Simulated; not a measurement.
C3H2S, SMILES C=C=C=S, energies of removing a hydrogen

Program: an electronic-structure code through its Python package.

Script `run_bde.py`:
```python
'''X-H bond energies and deprotonation of C3H2S without relaxation.'''

import dft as az
from ase import Atoms

BASIS = 'def2-TZVP'
FUNCTIONAL = 'pbe0'


def energy_of(molecule, charge=0, unpaired=0):
    calc = (
        molecule.calculation()
        .basis(gaussian=BASIS)
        .functional(FUNCTIONAL)
        .scf(lower_state_search='standard')
    )
    if charge:
        calc = calc.charge(charge)
    if unpaired:
        calc = calc.spin('collinear', total=unpaired)
    return calc.run(threads=1).report['free_energy_ev']

def without(molecule, index):
    rest = az.Crystal.molecule()
    for i, site in enumerate(molecule.cartesian_sites):
        if i != index:
            rest = rest.atom(site.symbol, site.position_ang)
    return rest

atoms = Atoms(['C', 'C', 'C', 'S', 'H', 'H'], positions=[
    [0.3515, 1.0396, 0.2745],
    [-0.0471, -0.1347, -0.035],
    [-0.3965, -1.2548, -0.3223],
    [-0.7693, -2.9291, -0.7228],
    [0.1175, 1.4811, 1.2338],
    [0.7859, 1.7339, -0.4744],
])
molecule = az.Crystal.molecule_from_ase(atoms)

whole = energy_of(molecule, 0)
hydrogen = energy_of(az.Crystal.molecule().atom('H', (0, 0, 0)), 0, 1)
print(f'E(molecule) = {whole:.5f} eV, E(H) = {hydrogen:.5f} eV')
for index in [5]:
    radical = energy_of(without(molecule, index), 0, 1)
    print(f'H{index}: homolysis {(radical + hydrogen - whole):.3f} eV')
    anion = energy_of(without(molecule, index), -1)
    print(f'H{index}: loss of a proton {(anion - whole):.3f} eV')
```

```console
$ python run_bde.py
E(molecule) = -13969.25037 eV, E(H) = -13.63389 eV
H5: homolysis 4.353 eV
H5: loss of a proton 16.080 eV
```

Notes:
- The settings weren't tested for convergence.
- The geometry is a force-field or estimated start, not a minimum of this method, and the basis set is short of its limit. All parts are taken at fixed geometry, without zero-point energy.
- The expectation value of S² is noticeably off S(S+1) in at least one run, so that state is spin-contaminated.
- Anions want diffuse functions, which this basis lacks.
- Wall time of the script: 18 s on 1 thread of Intel(R) Xeon(R) Platinum 8375C CPU @ 2.90GHz (Ice Lake), on a shared host, peak memory 0.46 GiB.

(Lines on the test bed's own set-up are left out of the output.)
